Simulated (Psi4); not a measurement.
# A workflow on Li2F2 ((LiF)2 ring)

Wanted: a structure relaxation (B3LYP-D3(BJ)/6-31G), then vibrational wavenumbers, then a single-point energy (CCSD(T)/def2-TZVP), then the vertical excitations (TD-B3LYP/6-31G) of Li2F2 ((LiF)2 ring). 

Program for the calculation: Psi4 1.11.

## Step 1: The system as given

Li2F2 has 4 atoms, charge 0, and is taken as a singlet. The shape comes from GFN2-xTB, which is rough for such elements, and wasn't checked as a minimum. The run starts from this shape.

Bond lengths: Li1–F2 1.697 Å, F2–Li3 1.701 Å, Li1–F4 1.699 Å, Li3–F4 1.698 Å. Angles: Li1–F2–Li3 84.9°, F2–Li1–F4 95.2°, F2–Li3–F4 95.1°, Li1–F4–Li3 84.9°.

## Step 2: A geometry optimisation at B3LYP-D3(BJ)/6-31G (density fitting) (run 1)

File calc.inp:

```
memory 1600 mb

molecule {
  0 1
  Li
  F 1 R2
  Li 2 R3 1 A3
  F 3 R4 2 A4 1 D4

  R2 = 1.697151
  R3 = 1.70057
  A3 = 84.86288
  R4 = 1.697507
  A4 = 95.08216
  D4 = 0.04102
  units angstrom
}

set globals {
  basis 6-31G
  geom_maxiter 60
}

energy_value = optimize("b3lyp-d3(bj)")
```

On the command line:

```console
psi4 -i calc.inp -o calc.out -n 1
```

calc.out:

```text
Psi4 1.11 release

gradient() will perform analytic gradient computation.

   => Loading Basis Set <=

    Name: 6-31G
    Role: ORBITAL
    Keyword: BASIS

   => B3LYP-D3(BJ): Empirical Dispersion <=

        s6 =       1.000000
        s8 =       1.988900
        a1 =       0.398100
        a2 =       4.421100

         ---------------------------------------------------------
                                   SCF
                              RKS Reference
                        1 Threads,   1525 MiB Core
         ---------------------------------------------------------

  ==> Geometry <==

    Molecular point group: c1
    Full point group: C1

    Geometry (in Angstrom), charge = 0, multiplicity = 1:

       Center              X                  Y                   Z               Mass
    ------------   -----------------  -----------------  -----------------  -----------------
         LI          -0.000442025203     0.846275066529    -0.772311787428     7.016003436600
         F           -0.000442025203     0.846275066529     0.924839212572    18.998403162730
         LI          -0.000442025203    -0.847464194038     0.772570889822     7.016003436600
         F            0.000768500045    -0.845835928429    -0.924934897629    18.998403162730

  Running in c1 symmetry.

  Rotational constants: A =      0.91439  B =      0.28236  C =      0.21574 [cm^-1]
  Rotational constants: A =  27412.67845  B =   8465.07691  C =   6467.80857 [MHz]
  Nuclear repulsion =   52.822154602924428

  Charge       = 0
  Multiplicity = 1
  Electrons    = 24
  Nalpha       = 12
  Nbeta        = 12

  ==> Algorithm <==

  SCF Algorithm Type is DF.
  DIIS enabled.
  MOM disabled.
  Fractional occupation disabled.
  Guess Type is SAD.
  Energy threshold   = 1.00e-08
  Density threshold  = 1.00e-08
  Integral threshold = 1.00e-12

  ==> Primary Basis <==

  Basis Set: 6-31G
    Blend: 6-31G
    Number of shells: 20
    Number of basis functions: 36
    Number of Cartesian functions: 36
    Spherical Harmonics?: false
    Max angular momentum: 1

  ==> DFT Potential <==

   => LibXC <=

    Version 7.1.2

   => Composite Functional: B3LYP-D3BJ2B <=

    B3LYP-d3bj2b Hyb-GGA Exchange-Correlation Functional

    Deriv               =              1
    GGA                 =           TRUE
    Meta                =          FALSE

    Exchange Hybrid     =           TRUE
    MP2 Hybrid          =          FALSE

   => Exchange Functionals <=

    0.0800   Slater exchange
    0.7200         Becke 88

   => Exact (HF) Exchange <=

    0.2000               HF

   => Correlation Functionals <=

    0.1900   Vosko, Wilk & Nusair (VWN5_RPA)
    0.8100   Lee, Yang & Parr

   => LibXC Density Thresholds  <==

    XC_HYB_GGA_XC_B3LYP:  1.00E-15

   => Molecular Quadrature <=

    Radial Scheme          =       TREUTLER
    Pruning Scheme         =           NONE
    Nuclear Scheme         =       TREUTLER

    Blocking Scheme        =         OCTREE
    BS radius alpha        =              1
    Pruning alpha          =              1
    Radial Points          =             75
    Spherical Points       =            302
    Total Points           =          86958
    Total Blocks           =            721
    Max Points             =            255
    Max Functions          =             36
    Weights Tolerance      =       1.00E-15

   => Loading Basis Set <=

    Name: (6-31G AUX)
    Role: JKFIT
    Keyword: DF_BASIS_SCF

  ==> Integral Setup <==

  DFHelper Memory: AOs need 0.004 GiB; user supplied 1.038 GiB.
  SCF_SUBTYPE=INCORE selected. In-core MEM_DF algorithm will be used.
  Using in-core AOs.

  ==> MemDFJK: Density-Fitted J/K Matrices <==

    J tasked:                   Yes
    K tasked:                   Yes
    wK tasked:                   No
    Memory [MiB]:              1062
    Algorithm:                 Core
    Schwarz Cutoff:           1E-12
    Mask sparsity (%):       0.1543
    Fitting Condition:        1E-10

   => Auxiliary Basis Set <=

  Basis Set: (6-31G AUX)
    Blend: CC-PVDZ-JKFIT + DEF2-UNIVERSAL-JKFIT
    Number of shells: 82
    Number of basis functions: 282
    Number of Cartesian functions: 282
    Spherical Harmonics?: false
    Max angular momentum: 3

  Cached 100.0% of DFT collocation blocks in 0.080 [GiB].

  Minimum eigenvalue in the overlap matrix is 1.9493569817E-03.
  Reciprocal condition number of the overlap matrix is 4.3140582124E-04.
    Using symmetric orthogonalization.

  ==> Pre-Iterations <==

  SCF Guess: Superposition of Atomic Densities via on-the-fly atomic UHF (no occupation information).

   -------------------------
    Irrep   Nso     Nmo
   -------------------------
     A         36      36
   -------------------------
    Total      36      36
   -------------------------

  ==> Iterations <==

                           Total Energy        Delta E     RMS |[F,P]|

[... 1 line left out ...]
   @DF-RKS iter   1:  -214.68436209293353   -6.96558e-01   2.31713e-02 DIIS/ADIIS
[... 3 lines left out ...]
   @DF-RKS iter   5:  -214.92552267841151   -1.19351e-05   2.09424e-05 DIIS
[... 3 lines left out ...]
   @DF-RKS iter   9:  -214.92552285919956   -2.27374e-13   9.69717e-10 DIIS
[... 35 lines left out ...]
    Nuclear Repulsion Energy =             52.8221546029244280
[... 3 lines left out ...]
    Empirical Dispersion Energy =          -0.0031759884670062
[... 17 lines left out ...]
 Dipole Y            :         -0.0032812            0.0007273           -0.0025539
[... 121 lines left out ...]
	Measures of convergence in internal coordinates in au.
[... 142 lines left out ...]
                           Total Energy        Delta E     RMS |[F,P]|
[... 4 lines left out ...]
   @DF-RKS iter   3:  -214.92613039461941   -6.15690e-05   4.35497e-06 DIIS
[... 3 lines left out ...]
  Energy and wave function converged.
[... 17 lines left out ...]
    One-Electron Energy =                -405.8757895134694422
[... 3 lines left out ...]
    VV10 Nonlocal Energy =                  0.0000000000000000
[... 17 lines left out ...]
 Dipole Z            :          0.0005987           -0.0001085            0.0004902
[... 94 lines left out ...]
	   Step    Total Energy     Delta E     Max Force     RMS Force      Max Disp      RMS Disp
[... 103 lines left out ...]
   @DF-RKS iter   0:  -214.92571469995943   -2.14926e+02   4.21220e-04
[... 3 lines left out ...]
   @DF-RKS iter   4:  -214.92632049831485   -5.90796e-09   4.35083e-07 DIIS
[... 9 lines left out ...]
    Final Occupation by Irrep:
[... 11 lines left out ...]
    Two-Electron Energy =                 158.3615114786227593
[... 3 lines left out ...]
    Total Energy =                       -214.9263204984019353
[... 58 lines left out ...]
    Weights Tolerance      =       1.00E-15
[... 54 lines left out ...]
	  Convergence Criteria     1.00e-06 *    3.00e-04 *             o    1.20e-03 *             o
[... 96 lines left out ...]
   @DF-RKS iter   1:  -214.92632311027427   -2.17950e-04   1.02303e-05 DIIS
[... 3 lines left out ...]
   @DF-RKS iter   5:  -214.92632315852140   -8.24230e-13   4.68593e-08 DIIS
[... 14 lines left out ...]
  @DF-RKS Final Energy:  -214.92632315852242
[... 6 lines left out ...]
    DFT Exchange-Correlation Energy =     -20.1648342111134369
[... 17 lines left out ...]
 Dipole X            :         -0.0001582            0.0000376           -0.0001205
[... 89 lines left out ...]
	                                 ==> Convergence Check <==
[... 82 lines left out ...]
    Weights Tolerance      =       1.00E-15
[... 23 lines left out ...]
   @DF-RKS iter   2:  -214.92632415966884    7.68064e-08   1.92283e-05 DIIS
[... 3 lines left out ...]
   @DF-RKS iter   6:  -214.92632431176892   -1.53477e-12   1.70744e-09 DIIS
[... 17 lines left out ...]
    Nuclear Repulsion Energy =             51.6970765466683559
[... 3 lines left out ...]
    Empirical Dispersion Energy =          -0.0031664607313426
[... 17 lines left out ...]
 Dipole Y            :         -0.0001488            0.0000328           -0.0001161
[... 90 lines left out ...]
	Measures of convergence in internal coordinates in au.
[... 100 lines left out ...]
                           Total Energy        Delta E     RMS |[F,P]|
[... 4 lines left out ...]
   @DF-RKS iter   3:  -214.92632351530574   -1.37292e-07   9.67329e-07 DIIS
[... 3 lines left out ...]
  Energy and wave function converged.
[... 11 lines left out ...]
       1A    -24.565793     2A    -24.565773     3A     -1.965425
       4A     -1.962856     5A     -1.035083     6A     -1.029032
       7A     -0.335222     8A     -0.327844     9A     -0.319749
      10A     -0.314963    11A     -0.291224    12A     -0.291185

    Virtual:

      13A     -0.025576    14A     -0.007074    15A      0.030370
      16A      0.051474    17A      0.052497    18A      0.069817
      19A      0.081710    20A      0.106867    21A      0.154553
[... 4 lines of this table left out ...]
      34A      1.542383    35A      1.787425    36A      1.928060

    Final Occupation by Irrep:
              A
    DOCC [    12 ]
    NA   [    12 ]
    NB   [    12 ]

  @DF-RKS Final Energy:  -214.92632351573192

   => Energetics <=

    Nuclear Repulsion Energy =             51.6981677841887119
    One-Electron Energy =                -404.7572518520468634
    Two-Electron Energy =                 158.3009899323177763
    DFT Exchange-Correlation Energy =     -20.1650629181973642
    Empirical Dispersion Energy =          -0.0031664619941538
    VV10 Nonlocal Energy =                  0.0000000000000000
    Total Energy =                       -214.9263235157319230

Computation Completed

Properties will be evaluated at   0.000000,   0.000000,   0.000000 [a0]

Properties computed using the SCF density matrix

 Multipole Moments:

 ------------------------------------------------------------------------------------
     Multipole            Electronic (a.u.)      Nuclear  (a.u.)        Total (a.u.)
 ------------------------------------------------------------------------------------

 L = 1.  Multiply by 2.5417464519 to convert [e a0] to [Debye]
 Dipole X            :          0.0000756           -0.0000180            0.0000576
 Dipole Y            :          0.0001146           -0.0000256            0.0000890
 Dipole Z            :         -0.0000201            0.0000031           -0.0000170
 Magnitude           :                                                    0.0001074

 ------------------------------------------------------------------------------------

	total time  =          2 seconds =       0.03 minutes

         ------------------------------------------------------------
                                   SCF GRAD
         ------------------------------------------------------------

  ==> Geometry <==

    Molecular point group: c1
    Full point group: C1

    Geometry (in Angstrom), charge = 0, multiplicity = 1:

       Center              X                  Y                   Z               Mass
    ------------   -----------------  -----------------  -----------------  -----------------
         LI           0.000014689061     0.858338947634    -0.761463845902     7.016003436600
         F            0.000014689061     0.858338947634     0.967626199689    18.998403162730
         LI           0.000014689061    -0.858297075573     0.761458719124     7.016003436600
         F           -0.000025538236    -0.858354410751    -0.967624306399    18.998403162730

  Nuclear repulsion =   51.698167784188712

   => Molecular Quadrature <=

    Radial Scheme          =       TREUTLER
    Pruning Scheme         =           NONE
    Nuclear Scheme         =       TREUTLER

    Blocking Scheme        =         OCTREE
    BS radius alpha        =              1
    Pruning alpha          =              1
    Radial Points          =             75
    Spherical Points       =            302
    Total Points           =          86984
    Total Blocks           =            721
    Max Points             =            256
    Max Functions          =             36
    Weights Tolerance      =       1.00E-15

  -Total Gradient:
     Atom            X                  Y                   Z
    ------   -----------------  -----------------  -----------------
       1        0.000000661349     0.000007119058    -0.000013042131
       2       -0.000000629520    -0.000013074058     0.000000791768
       3        0.000000661503     0.000001238437     0.000012762582
       4       -0.000000629429     0.000004870253    -0.000000649472

	total time  =          0 seconds =       0.00 minutes

    			-----------------------------------------

    			 OPTKING 3.0: for geometry optimizations

    			        with contributions from

    			-----------------------------------------

	                            ===> Fragment 1 <==

	 Z (Atomic Numbers)          Masses                          Geom
	       3.000000             7.016003          0.00002776  1.62202553 -1.43895812
	       9.000000            18.998403          0.00002776  1.62202553  1.82854851
	       3.000000             7.016003          0.00002776 -1.62194641  1.43894843
	       9.000000            18.998403         -0.00004826 -1.62205475 -1.82854493

	 - Coordinate -           - BOHR/RAD -       - ANG/DEG -
	 R(1,2)           =         3.267507           1.729090
	 R(1,3)           =         4.336554           2.294806
	 R(1,4)           =         3.267390           1.729028
[... 15 lines of this table left out ...]
	 D(3,2,1,4)       =         0.000023           0.001343

	        --- Internal Coordinate Step in ANG or DEG, aJ/ANG or AJ/DEG ---
	-------------------------------------------------------------------------------
	           Coordinate      Previous         Force          Change          New
	           ----------      --------        ------          ------        ------
	               R(1,2)       1.72909       -0.00003       -0.00002       1.72907
	               R(1,3)       2.29481       -0.00006       -0.00013       2.29468
	               R(1,4)       1.72903        0.00002       -0.00000       1.72902
[... 15 lines of this table left out ...]
	           D(3,2,1,4)       0.00134       -0.00000       -0.00048       0.00086
	-------------------------------------------------------------------------------

	                                 ==> Convergence Check <==

	Measures of convergence in internal coordinates in au.

	Criteria marked as inactive (o), active & met (*), and active & unmet ( ).

	----------------------------------------------------------------------------------------------
	   Step    Total Energy     Delta E     Max Force     RMS Force      Max Disp      RMS Disp
	----------------------------------------------------------------------------------------------
	  Convergence Criteria     1.00e-06 *    3.00e-04 *             o    1.20e-03 *             o
	----------------------------------------------------------------------------------------------
	     6    -214.92632352    7.96e-07 *    8.98e-06 *    3.73e-06 o    2.39e-04 *    7.28e-05 o  ~
	----------------------------------------------------------------------------------------------

Next Geometry in Ang
	Fragment 1 (Ang)

	   Li   0.0000110671   0.8582932041  -0.7614162398
	    F   0.0000183119   0.8583771790   0.9676556133
	   Li   0.0000110668  -0.8582579451   0.7614112340
	    F  -0.0000219168  -0.8583860291  -0.9676538410

    Final optimized geometry and variables:
    Molecular point group: c1
    Full point group: C1

    Geometry (in Angstrom), charge = 0, multiplicity = 1:

    LI
    F             1          R2
    LI            2          R3      1          A3
    F             3          R4      2          A4      1          D4

    A3        =   83.1515950536
    A4        =   96.8503048323
    D4        =   -0.0013425767
    R2        =    1.7290900456
    R3        =    1.7289720259
    R4        =    1.7290830269

    Psi4 run time: 0:00:19.97

[set-up sections that repeat, and orbital energies of the middle runs, are left out above]
```

The script printed:

```text
Optimizer: Optimization complete!
```

It took 22 s on 1 thread of Intel Xeon Platinum 8259CL at 2.50GHz (Skylake/Cascade Lake), shared host; peak memory 0.31 GiB.

Step by step:

| step | energy from the first frame kept (eV) | largest force (eV/Å) |
| --- | --- | --- |
| 0 | 0.0000 | 0.5760 |
| 1 | -0.0165 | 0.2811 |
| 2 | -0.0217 | 0.0318 |
| 3 | -0.0218 | 0.0315 |
| 4 | -0.0218 | 0.0149 |
| 5 | -0.0218 | 0.0008 |

After the run. Bond lengths: Li1–F2 1.729 Å, F2–Li3 1.729 Å, Li1–F4 1.729 Å, Li3–F4 1.729 Å. Angles: Li1–F2–Li3 83.2°, F2–Li1–F4 96.8°, F2–Li3–F4 96.9°, Li1–F4–Li3 83.2°.

## Step 3: Vibrational wavenumbers at B3LYP-D3(BJ)/6-31G (density fitting) (run 2)

File input.in:

```
memory 1.6 GB

molecule {
  Li
  F 1 R2
  Li 2 R3 1 A3
  F 1 R4 2 A4 3 D4

  R2 = 1.72909
  R3 = 1.728972
  A3 = 83.15159
  R4 = 1.729029
  A4 = 96.84795
  D4 = 0.00135
}

set globals {
  basis                      6-31G
  reference                  rks
  t                          600.0
  rotational_symmetry_number 4
}

result = frequency("b3lyp-d3bj")
```

On the command line:

```console
psi4 -n 1 input.in input.out
```

input.out (excerpt; [...] marks lines left out):

```text
[...]
  Running in c1 symmetry.
[...]
  Nuclear repulsion =   51.698159746446201
[...]
  Multiplicity = 1
[...]
  Nalpha       = 12
  Nbeta        = 12
[...]
    Number of basis functions: 36
[...]
   @DF-RKS iter   1:  -214.68901125684459   -7.07350e-01   2.29387e-02 DIIS/ADIIS
[...]
   @DF-RKS iter   9:  -214.92632343532935   -2.55795e-13   1.02761e-09 DIIS
[...]
    Orbital Energies [Eh]
    ---------------------
    Doubly Occupied:
       1A    -24.565804     2A    -24.565705     3A     -1.965441
       4A     -1.962875     5A     -1.035035     6A     -1.028980
       7A     -0.335177     8A     -0.327796     9A     -0.319713
      10A     -0.314912    11A     -0.291180    12A     -0.291143
[...]
  @DF-RKS Final Energy:  -214.92632343532935
   => Energetics <=
    Nuclear Repulsion Energy =             51.6908605068724825
    One-Electron Energy =                -404.7434810966414602
    Two-Electron Energy =                 158.2944253299160664
    DFT Exchange-Correlation Energy =     -20.1649617786724349
    Empirical Dispersion Energy =          -0.0031663968039924
    VV10 Nonlocal Energy =                  0.0000000000000000
    Total Energy =                       -214.9263234353293512
[...]
  -Total Gradient:
     Atom            X                  Y                   Z
    ------   -----------------  -----------------  -----------------
       1        0.000000665004     0.000036686442    -0.000017506974
       2       -0.000000632803    -0.000020663921    -0.000007152926
       3        0.000000668262    -0.000012365273     0.000192700821
       4       -0.000000636674    -0.000005984393    -0.000165982247
[...]
  ==> Harmonic Vibrational Analysis <==
[...]
  Freq [cm^-1]                 297.6087            370.2495            588.9322
[...]
  IR activ [km/mol]            218.3779             0.0000              0.0007
[...]
  Freq [cm^-1]                 605.1504            666.2499            713.9003
[...]
  IR activ [km/mol]            285.8805            212.9930             0.0001
[...]
  Total E_0, Enthalpy at 0 [K]                                                         -214.91893749 [Eh]
[...]
  Total H, Enthalpy at  600.00 [K]                                                     -214.90566063 [Eh]
[...]
  Total G, Gibbs energy at  600.00 [K]                                                 -214.97625598 [Eh]
[...]
```

The script printed:

```text
Warning: used thermodynamics relations inappropriate for low-frequency modes: ['297.6087' '370.2495' '588.9322' '605.1504']
```

It took 63 s on 1 thread of Intel Xeon Platinum 8259CL at 2.50GHz (Skylake/Cascade Lake), shared host; peak memory 0.3 GiB.

(Part 1 of 2 ends here.)
